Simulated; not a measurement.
# Pb: a trial structure relaxed

The task: take a trial cell of Pb to zero force and stress.

Method: DFT PBE, scalar-relativistic, plane waves, PAW.

1 further run of the same task is left out (it didn't finish).

**1. Starting point**

It takes space group P6/mmm (No. 191, hexagonal). Conventional cell: a = 4.151 Å, b = 4.151 Å, c = 14.000 Å, α = 90.00°, β = 90.00°, γ = 120.00°. Pb (site symmetry 6/mmm) has 6 Pb at 4.15 Å as nearest neighbours.

Coordinates:

```xyz
1
Lattice="4.1507 0.0000 0.0000 -2.0753 3.5946 0.0000 0.0000 0.0000 14.0000" Properties=species:S:1:pos:R:3 pbc="T T F"
Pb    0.0000    0.0000    7.0000
```

A structure generator made this guess: random sheet by layer group and Wyckoff sites. Its size is a rough estimate.

It is a sheet, periodic along a and b, with vacuum along c; volumes and pressures of the box carry no meaning, and space groups named for it are those of the box.

**2. A first look at the guess**

input.yaml

```yaml
crystal:
  lattice:
    - [4.150659, 0.0, 0.0]
    - [-2.075329, 3.594576, 0.0]
    - [0.0, 0.0, 14.0]
  atoms:
    - { symbol: Pb, position: [0.0, 0.0, 0.5] }
  periodic: [true, true, false]
basis:
  ecutwfc: 420
kpoints:
  mp_grid: { grid: [6, 6, 1] }
hamiltonian:
  xc: pbe
scf:
  occupations: { method: gaussian, width: 0.1 }
  lower_state_search: "off"
output:
  forces: true
  stress: true
  eigenvalues: true
```

Launch:

```bash
$ dft run input.yaml --threads 1 --pin off --max-ram 2560MiB --backend cpu --events-out ev --progress --plain --runs-dir out
```

The program printed (excerpt; [...] marks lines left out):

```text
[...]
SCF converged after 7 iterations
Free energy (F): -11905.084628 eV
[...]
E sigma→0 (E₀):  -11905.076130 eV
Entropy (-TS):   -0.016996 eV (-16.996 meV/atom)
Fermi energy:    -3.813047 eV
[...]
--- Forces (eV/Å), atoms counted from 1 ---
  atom   1  Pb     0.00000000    -0.00000000     0.00000000
[...]
--- 2D stress c σ (N/m, compression-positive) ---
       -2.957316       0.000000       0.000000
        0.000000      -2.957316       0.000000
        0.000000       0.000000       0.000000
  P = ½ c Tr σ = -2.9573 N/m
--- Band table (eV; the first three rows and the last of 7) ---
  k-point 0: bands = ["-21.2616", "-21.1982", "-21.1982", "-21.1160", "-21.1160", "-12.6912", "-4.5747", "-0.9454 (-0.9466°)", "-0.3267", "-0.3267", "-0.1573"]
[...]
  ° read free of the cell's end (the report's vacuum.weakly_bound_levels)
```

Run time: 6.7 s. Hardware: 1 thread of Intel Xeon at 2.50GHz (Skylake/Cascade Lake), shared host; peak memory 0.45 GiB.

The probe gives largest force 0.00 eV/Å, gap on this mesh none (metal). A cheap, loose relaxation comes first.

**3. A loose first relaxation**

Changes to input.yaml since step 2:

```diff
@@ -21 +21,6 @@
   eigenvalues: true
+relax:
+  adjacent_minimum: "off"
+  f_tol: 0.04
+  max_steps: 70
+  cell: { stress_2d_tol: 0.16 }
```

Launch:

```bash
$ dft run input.yaml --threads 1 --pin off --max-ram 2560MiB --backend cpu --events-out ev --progress --plain --runs-dir out
```

The program printed:

```text
Warning: crystal.periodic: the lattice vector that does not repeat stood 0.000° off the slab's normal, 14.000 Å along it as the deck builds it. The run solves the slab on a vector along the normal, 23.800 Å long, with every atom where it was (on the deck's vector they left 14.00 Å outside them, and the widest stretch free of ions among them is 0.00 Å). A fractional position that the run reports is one of the run's cell, which starts as this one, and not of the deck's: it goes into a deck with that cell's vectors. The slab on that cell runs as it stands in a deck that lists each atom with its symbol and moment, types crystal.periodic and leaves out crystal.checkpoint, crystal.saddle_side, crystal.structure_sha256, crystal.space_group, crystal.setting, crystal.reduce_to_primitive, crystal.supercell, crystal.defects and each atom's wyckoff. Where those keys changed the vectors of the plane, lay the indices of each lattice_plane and lattice_line anew on these rows. Along the normal they count this vector already. An outside_sphere can name other atoms there (type this run's as sites). In the order of the run's atom list the slab is: crystal.lattice: [[4.150659, 0.0, 0.0], [-2.075329, 3.594576, 0.0], [0.0, -0.0, 23.8]]; position: [0.0, 0.0, 0.2941176470588235];
Warning: RAYON_NUM_THREADS=1 ignored (pool sized by the plan → 1); use --threads N
crystal.periodic: the lattice vector that does not repeat stood 0.000° off the slab's normal, 14.000 Å along it as the deck builds it. The run solves the slab on a vector along the normal, 23.800 Å long, with every atom where it was (on the deck's vector they left 14.00 Å outside them, and the widest stretch free of ions among them is 0.00 Å). A fractional position that the run reports is one of the run's cell, which starts as this one, and not of the deck's: it goes into a deck with that cell's vectors. The slab on that cell runs as it stands in a deck that lists each atom with its symbol and moment, types crystal.periodic and leaves out crystal.checkpoint, crystal.saddle_side, crystal.structure_sha256, crystal.space_group, crystal.setting, crystal.reduce_to_primitive, crystal.supercell, crystal.defects and each atom's wyckoff. Where those keys changed the vectors of the plane, lay the indices of each lattice_plane and lattice_line anew on these rows. Along the normal they count this vector already. An outside_sphere can name other atoms there (type this run's as sites). In the order of the run's atom list the slab is: crystal.lattice: [[4.150659, 0.0, 0.0], [-2.075329, 3.594576, 0.0], [0.0, -0.0, 23.8]]; position: [0.0, 0.0, 0.2941176470588235];
Engine: dft, x86_64-unknown-linux-gnu
Pseudopotentials: kind: paw
Pseudopotential: Pb, paw, valence charge 14, recommended cutoff 420 eV (normal), Pb.paw
Functional definition: PBE
  parameter kappa = 0.804
  parameter beta = 0.06672455060314922
  exchange = pbe_x(kappa = kappa, mu = beta*pi^2/3)
  correlation = pbe_c(beta = beta)
Crystal: 1 atoms, lattice volume = 355.093 Å³
Basis set: ecut = 420 eV, 6817 PW (Γ), exchange–correlation on 60×60×320 points (8 copies of the dense FFT grid, shifted against one another)
Bands: 11, of which v1, the nominal top of the filled ones, is band 7 counted from 1 (6 counted from 0)
Symmetry: 24 space group operations
Space group: P6/mmm (ITA 191), of the structure as read, at distance tolerance 7.1e-5 Å
k-points: 7 of 36
Non-local potential: Pb, projectors of the file, l = 0: 2, l = 1: 2, l = 2: 2, l = 3: 2
PAW form: soft (Blöchl's): semilocal exchange-correlation on the pseudo side does not see the compensation charge
PAW one-centre angular grid: Pb, 590 points (default); XC on 64 Gauss nodes
Initial density: superposition of atomic densities (neutral atoms: chi_scale 0, normalization atom), corrected by the library's trained network
Initial wavefunctions: pseudopotential atomic-orbital guess
Functional: x = pbe(κ = 0.804, μ = 0.2195149727645171), c = pbe(β = 0.06672455060314922)
SCF iter   1: F=—  HF=-11905.084598 eV  |F-HF|=—  |Δ(HF+E_count)|=         —  Δρ=7.72e-4  dr2=5.66e-3  ethr=1.77e-3  ⟨swp⟩=8.1  Hψ=623  notcnv=0
preconditioner: auto → LDOS  [insulator: Δε(μ)=0.491 eV  Ē_g=7.539 eV  σ=0.100 eV  W_gap=0.63  n_scr=12 (ndim 8)  ℏωp=3.9 eV  f_vac=0.780  D(μ)=3.41/eV (n_scr^D=8)  ε∞_Penn≈1.3  β→1.0]
SCF iter   2: F=—  HF=-11905.084763 eV  |F-HF|=—  |Δ(HF+E_count)|=   1.65e-4  Δρ=5.11e-4  dr2=9.02e-4  ethr=4.04e-5  ⟨swp⟩=2.9  Hψ=218  notcnv=0
SCF iter   3: F=—  HF=-11905.084652 eV  |F-HF|=—  |Δ(HF+E_count)|=   1.11e-4  Δρ=1.48e-4  dr2=1.61e-4  ethr=6.44e-6  ⟨swp⟩=2.4  Hψ=146  notcnv=0
SCF iter   4: F=—  HF=-11905.084665 eV  |F-HF|=—  |Δ(HF+E_count)|=   1.34e-5  Δρ=4.41e-5  dr2=3.31e-5  ethr=1.15e-6  ⟨swp⟩=2.6  Hψ=144  notcnv=0
SCF iter   5: F=—  HF=-11905.084628 eV  |F-HF|=—  |Δ(HF+E_count)|=   3.77e-5  Δρ=1.79e-5  dr2=2.99e-6  ethr=2.36e-7  ⟨swp⟩=2.3  Hψ=95  notcnv=0
SCF iter   6: F=—  HF=-11905.084628 eV  |F-HF|=—  |Δ(HF+E_count)|=   7.77e-8  Δρ=4.86e-6  dr2=2.35e-7  ethr=2.14e-8  ⟨swp⟩=2.9  Hψ=148  notcnv=0
SCF iter   7: F=-11905.084628 eV  HF=-11905.084628 eV  |F-HF|=5.52e-9  |Δ(HF+E_count)|=   1.65e-7  Δρ=8.09e-7  dr2=2.34e-9  ethr=7.14e-10  ⟨swp⟩=10.9  Hψ=472  notcnv=0
SCF 1 converged in 7 iterations: F = -11905.084628 eV  dr2 = 2.34e-9
relax step   1: F+E_penalty+E_count = -11905.08462804 eV  Δ(F+E_penalty+E_count) = +0.000e0 eV  max|allowed force component| = 0.000e0 eV/Å  Δτ_max = 0.0000 Å  P = -2.957 N/m  Ω = 355.093 Å³  fix = [c, alpha, beta]  reactions: c -0.000 N/m  (7 SCF iters, dr2 threshold 1.00e-7 eV, accepted)
Crystal: 1 atoms, lattice volume = 331.624 Å³
Basis set: ecut = 420 eV, 6547 PW (Γ), exchange–correlation on 60×60×320 points (8 copies of the dense FFT grid, shifted against one another)
Initial density: handed on by an earlier stage of this run
Initial wavefunctions: those handed on with the density
iter 1 solved again at ethr=1.19e-5 eV; its pass at ethr=3.10e-3 eV (dr2=1.66e-3 eV) is discarded
SCF iter   1: F=—  HF=-11905.273817 eV  |F-HF|=—  |Δ(HF+E_count)|=         —  Δρ=4.54e-4  dr2=1.59e-3  ethr=1.19e-5  ⟨swp⟩=2.6  Hψ=810  notcnv=0
preconditioner: auto → LDOS  [insulator: Δε(μ)=0.125 eV  Ē_g=3.928 eV  σ=0.100 eV  W_gap=0.53  n_scr=12 (ndim 8)  ℏωp=2.9 eV  f_vac=0.771  D(μ)=2.43/eV (n_scr^D=8)  ε∞_Penn≈1.5  β→1.0]
SCF iter   2: F=—  HF=-11905.273441 eV  |F-HF|=—  |Δ(HF+E_count)|=   3.76e-4  Δρ=2.32e-4  dr2=1.89e-4  ethr=1.14e-5  ⟨swp⟩=2.7  Hψ=139  notcnv=0
SCF iter   3: F=—  HF=-11905.273436 eV  |F-HF|=—  |Δ(HF+E_count)|=   4.14e-6  Δρ=1.00e-4  dr2=4.94e-5  ethr=1.35e-6  ⟨swp⟩=2.7  Hψ=137  notcnv=0
SCF iter   4: F=—  HF=-11905.273384 eV  |F-HF|=—  |Δ(HF+E_count)|=   5.22e-5  Δρ=2.95e-5  dr2=9.86e-6  ethr=3.53e-7  ⟨swp⟩=2.6  Hψ=136  notcnv=0
SCF iter   5: F=—  HF=-11905.273383 eV  |F-HF|=—  |Δ(HF+E_count)|=   1.33e-6  Δρ=8.02e-6  dr2=4.22e-7  ethr=7.04e-8  ⟨swp⟩=2.1  Hψ=98  notcnv=0
SCF iter   6: F=-11905.273383 eV  HF=-11905.273383 eV  |F-HF|=3.04e-9  |Δ(HF+E_count)|=   3.24e-8  Δρ=1.03e-6  dr2=1.42e-8  ethr=7.14e-10  ⟨swp⟩=10.4  Hψ=532  notcnv=0
SCF 2 converged in 6 iterations: F = -11905.273383 eV  dr2 = 1.42e-8
relax step   2: F+E_penalty+E_count = -11905.27338296 eV  Δ(F+E_penalty+E_count) = -1.888e-1 eV  max|allowed force component| = 0.000e0 eV/Å  Δτ_max = 0.0000 Å  P = -3.169 N/m  Ω = 331.624 Å³  energy of the carried Pulay correction = +3.048e-4 eV  fix = [c, alpha, beta]  reactions: c -0.000 N/m  (6 SCF iters, dr2 threshold 1.00e-7 eV, accepted)
Crystal: 1 atoms, lattice volume = 299.010 Å³
Basis set: ecut = 420 eV, 5875 PW (Γ), exchange–correlation on 60×60×320 points (8 copies of the dense FFT grid, shifted against one another)
iter 1 solved again at ethr=2.98e-6 eV; its pass at ethr=3.10e-3 eV (dr2=4.17e-4 eV) is discarded
SCF iter   1: F=—  HF=-11905.551534 eV  |F-HF|=—  |Δ(HF+E_count)|=         —  Δρ=2.58e-4  dr2=5.47e-4  ethr=2.98e-6  ⟨swp⟩=4.0  Hψ=917  notcnv=0
preconditioner: auto → LDOS  [insulator: Δε(μ)=0.301 eV  Ē_g=7.353 eV  σ=0.100 eV  W_gap=0.67  n_scr=12 (ndim 8)  ℏωp=4.1 eV  f_vac=0.769  D(μ)=1.72/eV (n_scr^D=6)  ε∞_Penn≈1.3  β→1.0]
SCF iter   2: F=—  HF=-11905.551432 eV  |F-HF|=—  |Δ(HF+E_count)|=   1.02e-4  Δρ=1.93e-4  dr2=1.46e-4  ethr=2.98e-6  ⟨swp⟩=2.0  Hψ=136  notcnv=0
SCF iter   3: F=—  HF=-11905.551418 eV  |F-HF|=—  |Δ(HF+E_count)|=   1.37e-5  Δρ=1.17e-4  dr2=4.69e-5  ethr=1.04e-6  ⟨swp⟩=2.6  Hψ=133  notcnv=0
SCF iter   4: F=—  HF=-11905.551353 eV  |F-HF|=—  |Δ(HF+E_count)|=   6.51e-5  Δρ=1.89e-5  dr2=4.92e-6  ethr=3.35e-7  ⟨swp⟩=2.3  Hψ=137  notcnv=0
SCF iter   5: F=—  HF=-11905.551354 eV  |F-HF|=—  |Δ(HF+E_count)|=   8.86e-7  Δρ=4.67e-6  dr2=1.12e-7  ethr=3.51e-8  ⟨swp⟩=3.0  Hψ=137  notcnv=0
SCF iter   6: F=-11905.551354 eV  HF=-11905.551354 eV  |F-HF|=1.17e-8  |Δ(HF+E_count)|=   1.74e-7  Δρ=1.21e-6  dr2=5.78e-9  ethr=7.14e-10  ⟨swp⟩=10.1  Hψ=485  notcnv=0
SCF 3 converged in 6 iterations: F = -11905.551354 eV  dr2 = 5.78e-9
relax step   3: F+E_penalty+E_count = -11905.55135422 eV  Δ(F+E_penalty+E_count) = -2.780e-1 eV  max|allowed force component| = 0.000e0 eV/Å  Δτ_max = 0.0000 Å  P = -3.220 N/m  Ω = 299.010 Å³  energy of the carried Pulay correction = +7.936e-4 eV  fix = [c, alpha, beta]  reactions: c -0.000 N/m  (6 SCF iters, dr2 threshold 1.00e-7 eV, accepted)
[... 13 lines left out ...]
relax step   4: F+E_penalty+E_count = -11905.79509946 eV  Δ(F+E_penalty+E_count) = -2.437e-1 eV  max|allowed force component| = 0.000e0 eV/Å  Δτ_max = 0.0000 Å  P = -2.644 N/m  Ω = 268.083 Å³  energy of the carried Pulay correction = +1.347e-3 eV  fix = [c, alpha, beta]  reactions: c -0.000 N/m  (7 SCF iters, dr2 threshold 1.00e-7 eV, accepted)
[... 15 lines left out ...]
relax step   5: F+E_penalty+E_count = -11905.94385152 eV  Δ(F+E_penalty+E_count) = -1.488e-1 eV  max|allowed force component| = 0.000e0 eV/Å  Δτ_max = 0.0000 Å  P = -0.944 N/m  Ω = 238.845 Å³  energy of the carried Pulay correction = +1.978e-3 eV  fix = [c, alpha, beta]  reactions: c -0.000 N/m  (8 SCF iters, dr2 threshold 1.00e-7 eV, accepted)
[... 11 lines left out ...]
relax step   6: F+E_penalty+E_count = -11905.95546125 eV  Δ(F+E_penalty+E_count) = -1.161e-2 eV  max|allowed force component| = 0.000e0 eV/Å  Δτ_max = 0.0000 Å  P = +0.264 N/m  Ω = 226.016 Å³  energy of the carried Pulay correction = +2.297e-3 eV  fix = [c, alpha, beta]  reactions: c +0.000 N/m  (6 SCF iters, dr2 threshold 1.00e-7 eV, accepted)
[... 12 lines left out ...]
relax step   7: F+E_penalty+E_count = -11905.95636986 eV  Δ(F+E_penalty+E_count) = -9.086e-4 eV  max|allowed force component| = 0.000e0 eV/Å  Δτ_max = 0.0000 Å  P = +0.051 N/m  Ω = 228.356 Å³  energy of the carried Pulay correction = +2.237e-3 eV  fix = [c, alpha, beta]  reactions: c +0.000 N/m  (6 SCF iters, dr2 threshold 1.00e-7 eV, accepted)
Basis set: ecut = 420 eV, 4543 PW (Γ), exchange–correlation on 48×48×320 points (8 copies of the dense FFT grid, shifted against one another)
Initial wavefunctions: pseudopotential atomic-orbital guess (no wavefunctions were taken with the density)
iter 1 solved again at ethr=1.61e-7 eV; its pass at ethr=3.10e-3 eV (dr2=2.26e-5 eV) is discarded
SCF iter   1: F=—  HF=-11905.955761 eV  |F-HF|=—  |Δ(HF+E_count)|=         —  Δρ=8.51e-5  dr2=2.82e-6  ethr=1.61e-7  ⟨swp⟩=6.0  Hψ=1086  notcnv=0
preconditioner: auto → LDOS  [insulator: Δε(μ)=0.472 eV  Ē_g=17.375 eV  σ=0.100 eV  W_gap=0.73  n_scr=12 (ndim 8)  ℏωp=9.2 eV  f_vac=0.778  D(μ)=2.13/eV (n_scr^D=8)  ε∞_Penn≈1.3  β→1.0]
SCF iter   2: F=—  HF=-11905.955764 eV  |F-HF|=—  |Δ(HF+E_count)|=   3.11e-6  Δρ=1.99e-5  dr2=6.34e-7  ethr=2.01e-8  ⟨swp⟩=2.1  Hψ=128  notcnv=0
SCF iter   3: F=—  HF=-11905.955743 eV  |F-HF|=—  |Δ(HF+E_count)|=   2.09e-5  Δρ=5.36e-6  dr2=5.61e-8  ethr=4.53e-9  ⟨swp⟩=2.9  Hψ=165  notcnv=0
SCF iter   4: F=—  HF=-11905.955743 eV  |F-HF|=—  |Δ(HF+E_count)|=   6.29e-9  Δρ=7.57e-7  dr2=8.46e-10  ethr=4.01e-10  ⟨swp⟩=3.0  Hψ=165  notcnv=0
SCF iter   5: F=-11905.955743 eV  HF=-11905.955743 eV  |F-HF|=2.98e-10  |Δ(HF+E_count)|=   1.38e-9  Δρ=1.30e-7  dr2=5.18e-11  ethr=1.00e-12  ⟨swp⟩=12.1  Hψ=610  notcnv=0
SCF 8 converged in 5 iterations: F = -11905.955743 eV  dr2 = 5.18e-11
relax step   8: F+E_penalty+E_count = -11905.95574338 eV  Δ(F+E_penalty+E_count) = +6.265e-4 eV  max|allowed force component| = 0.000e0 eV/Å  Δτ_max = 0.0000 Å  P = +0.042 N/m  Ω = 228.356 Å³  fix = [c, alpha, beta]  reactions: c +0.000 N/m  stress off target by 4.19e-2 N/m on what of the cell is left free  SCF on the basis re-selected at this cell (its energy is not comparable with the rows above)  (5 SCF iters)
basis re-selected at this cell: Δ(F+E_penalty+E_count) = +6.265e-4 eV, ΔP = -0.009 N/m vs the last step (what re-selecting the basis moved, of the pressure what is left beyond the Pulay correction that the steps carried, after the strain that the cell walked since its last selection, with what the two solves' SCF thresholds leave and, on support functions, any second-order correction that the steps lacked; it is no measure of the basis error at this ecutwfc). The dense FFT grid was sized anew with the basis: this SCF ran on 24×24×160 points, the steps before it on 30×30×160, so part of this shift can come from that change (see relax.cell in the input reference). This SCF's stress stands 4.19e-2 N/m from its target on what of the cell is left free (relax.cell.stress_2d_tol is 1.60e-1 N/m) and its largest allowed force component is 0.00e0 eV/Å (relax.f_tol is 4.00e-2 eV/Å): within both
SCF converged after 5 iterations
Free energy (F): -11905.955743 eV
Harris-Foulkes:  -11905.955743 eV  (|F-HF|=2.98e-10)
Internal energy: -11905.945079 eV  (E = F + TS)
E sigma→0 (E₀):  -11905.950411 eV
Entropy (-TS):   -0.010664 eV (-10.664 meV/atom)
Fermi energy:    -4.099162 eV
--- Per-component energies (eV) ---
  E_band       = -242.189213
  E_kinetic    = 288.185702
  E_local      = -10846.692303  (includes V_loc(G=0)·N_el)
  E_nonlocal   = 349.527612
  E_hartree    = 5216.490228
  E_xc         = -219.926268
  E_vxc        = -131.300251  (∫ρ·V_xc dr)
  E_paw        = -10405.639680  (= ΣΔE_a)
  E_vpaw       = -334.889823  (= ΣTr[D̂ρ^β])
  E_aug_tail   = 0.000050  (compensation charges beyond the density's cutoff)
  E_ewald      = 3712.109580
  E_smearing   = -0.010664  (= −TS)
  E_closure    = 0.000000  (closes the sum)
  Σ components = -11905.955743   (vs F -11905.955743, Δ=0.00e0)
--- Forces (eV/Å), atoms counted from 1 ---
  atom   1  Pb     0.00000000     0.00000000     0.00000000
  max |Σ_I F_I| component: 6.22e-31 eV/Å
--- 2D stress c σ (N/m, compression-positive) ---
        0.041942       0.000000      -0.000000
        0.000000       0.041942      -0.000000
       -0.000000      -0.000000       0.000000
  P = ½ c Tr σ = 0.0419 N/m
--- Band table (eV; the first three rows and the last of 7) ---
  k-point 0: bands = ["-21.0042", "-20.8299", "-20.8299", "-20.6893", "-20.6893", "-14.3433", "-5.7444", "-1.1097 (-1.1104°)", "-0.2224 (-0.2507°)", "0.5200", "1.0135"]
  k-point 1: bands = ["-20.9585", "-20.8338", "-20.7403", "-20.7399", "-20.7007", "-13.8343", "-5.1898", "-0.6416 (-0.6422°)", "0.2810 (0.2527°)", "0.6198", "1.0392"]
  k-point 2: bands = ["-20.9839", "-20.8395", "-20.7354", "-20.7235", "-20.5542", "-12.3264", "-4.2087", "-3.6704", "0.8637 (0.8631°)", "1.4592", "1.7303"]
  k-point 6: bands = ["-20.8267", "-20.8267", "-20.7429", "-20.6767", "-20.6767", "-10.2313", "-4.9495", "-4.9495", "-1.4476", "2.5281", "2.5281"]
  ° read free of the cell's end (the report's vacuum.weakly_bound_levels)
--- Relaxed structure (7 steps of the walk, 7 accepted, 1 SCFs on fresh bases) ---
  F+E_penalty+E_count = -11905.95574338 eV   max|allowed force component| = 0.000e0 eV/Å   (the final SCF, on the basis selected at the relaxed cell)
  cell:  # Å, volume = 228.3561 Å³
    - [3.328530372928227, -2.3149672665301506e-7, 9.14096283123112e-83]
    - [-1.6642649859820675, 2.882591975972299, -8.928209339087695e-84]
    - [5.241455068740982e-82, 2.4350105464383067e-82, 23.8]
  atoms:
    - { symbol: Pb, position: [-1.463023860841312e-98, 0.0, 0.2941176470588235] }
```

It took 60 s on 1 thread of Intel Xeon at 2.50GHz (Skylake/Cascade Lake), shared host; peak memory 0.47 GiB.

Step by step:

```csv
step,energy from step 1 (eV/cell),largest force component (eV/Å),area (Å²)
1,0.0000,0.0000,14.920
2,-0.1888,0.0000,13.934
3,-0.4667,0.0000,12.563
4,-0.7105,0.0000,11.264
5,-0.8592,0.0000,10.036
6,-0.8708,0.0000,9.496
7,-0.8717,0.0000,9.595
8,-0.8711,0.0000,9.595
```

Step 1 is the start. The plane-wave basis is chosen anew at step 8, where the geometry repeats and the energy can jump. The program itself set the box along c to 23.8 Å, to cut off the images.

```csv
,before,after
a (Å),4.151,3.329
b (Å),4.151,3.329
γ (°),120.0,120.0
area (Å²/atom),14.92,9.59
thickness between outermost nuclei (Å),0.00,0.00
shortest distance (Å),4.151,3.329
layer group,p6/mmm (No. 80),p6/mmm (No. 80)
```

**4. Final relaxation**

The end of the coarse run is the new start.

input.yaml

```yaml
crystal:
  lattice:
    - [3.3285303729, -2.315e-07, 0.0]
    - [-1.664264986, 2.882591976, 0.0]
    - [0.0, 0.0, 23.8]
  atoms:
    - { symbol: Pb, position: [0.0, 0.0, 0.2941176471] }
  periodic: [true, true, false]
basis:
  ecutwfc: 420
kpoints:
  mp_grid: { grid: [18, 18, 1] }
hamiltonian:
  xc: pbe
scf:
  occupations: { method: gaussian, width: 0.1 }
output:
  forces: true
  stress: true
  eigenvalues: true
relax:
  adjacent_minimum: "off"
  f_tol: 0.01
  max_steps: 80
  cell: { stress_2d_tol: 0.02 }
```

Launch:

```bash
$ dft run input.yaml --threads 1 --pin off --max-ram 2560MiB --backend cpu --events-out ev --progress --plain --runs-dir out
```

The program printed (excerpt; [...] marks lines left out):

```text
Warning: RAYON_NUM_THREADS=1 ignored (pool sized by the plan → 1); use --threads N
[...]
Pseudopotentials: kind: paw
Pseudopotential: Pb, paw, valence charge 14, recommended cutoff 420 eV (normal), Pb.paw
Functional definition: PBE
[...]
Crystal: 1 atoms, lattice volume = 228.356 Å³
Basis set: ecut = 420 eV, 4543 PW (Γ), exchange–correlation on 48×48×320 points (8 copies of the dense FFT grid, shifted against one another)
Bands: 11, of which v1, the nominal top of the filled ones, is band 7 counted from 1 (6 counted from 0)
Symmetry: 24 space group operations
Space group: P6/mmm (ITA 191), of the structure as read, at distance tolerance 6.1e-5 Å
k-points: 37 of 324
[...]
SCF iter   1: F=—  HF=-11905.935137 eV  |F-HF|=—  |Δ(HF+E_count)|=         —  Δρ=4.35e-4  dr2=4.20e-4  ethr=1.77e-3  ⟨swp⟩=9.9  Hψ=3928  notcnv=0
[...]
--- 2D stress c σ (N/m, compression-positive) ---
        0.012702      -0.000000      -0.000000
       -0.000000       0.012702      -0.000000
       -0.000000      -0.000000       0.000000
  P = ½ c Tr σ = 0.0127 N/m
--- Band table (eV; the first three rows and the last of 37) ---
  k-point 0: bands = ["-21.3032", "-21.1885", "-21.1885", "-20.9708", "-20.9708", "-14.7433", "-6.0063", "-1.1880 (-1.1885°)", "-0.2490 (-0.2741°)", "0.5054", "0.9977"]
[...]
  ° read free of the cell's end (the report's vacuum.weakly_bound_levels)
--- Relaxed structure (3 steps of the walk, 3 accepted, 1 SCFs on fresh bases) ---
  F+E_penalty+E_count = -11905.93865467 eV   max|allowed force component| = 0.000e0 eV/Å   (the final SCF, on the basis selected at the relaxed cell)
  cell:  # Å, volume = 224.2009 Å³
    - [3.2981079496989203, -2.293641594237563e-7, 2.694009642288472e-82]
    - [-1.6490537762142714, 2.856245383544754, 1.2416015372874953e-84]
    - [1.9262985432267899e-81, 1.1224000349804398e-81, 23.8]
  atoms:
    - { symbol: Pb, position: [-2.926047721682624e-98, 1.463023860841312e-98, 0.29411764710000005] }
```

Wall time 65 s (1 thread of Intel Xeon at 2.50GHz (Skylake/Cascade Lake), shared host); peak memory 0.5 GiB.

The steps of the relaxation:

```csv
step,energy from step 1 (eV/cell),largest force component (eV/Å),area (Å²)
1,0.0000,0.0000,9.595
2,-0.0022,0.0000,9.498
3,-0.0027,0.0000,9.420
4,-0.0027,0.0000,9.420
```

Step 1 is the start. The plane-wave basis is chosen anew at step 4, where the geometry repeats and the energy can jump.

```csv
,before,after
a (Å),3.329,3.298
b (Å),3.329,3.298
γ (°),120.0,120.0
area (Å²/atom),9.59,9.42
thickness between outermost nuclei (Å),0.00,0.00
shortest distance (Å),3.329,3.298
layer group,p6/mmm (No. 80),p6/mmm (No. 80)
```

(Continued in part 2 of 2.)
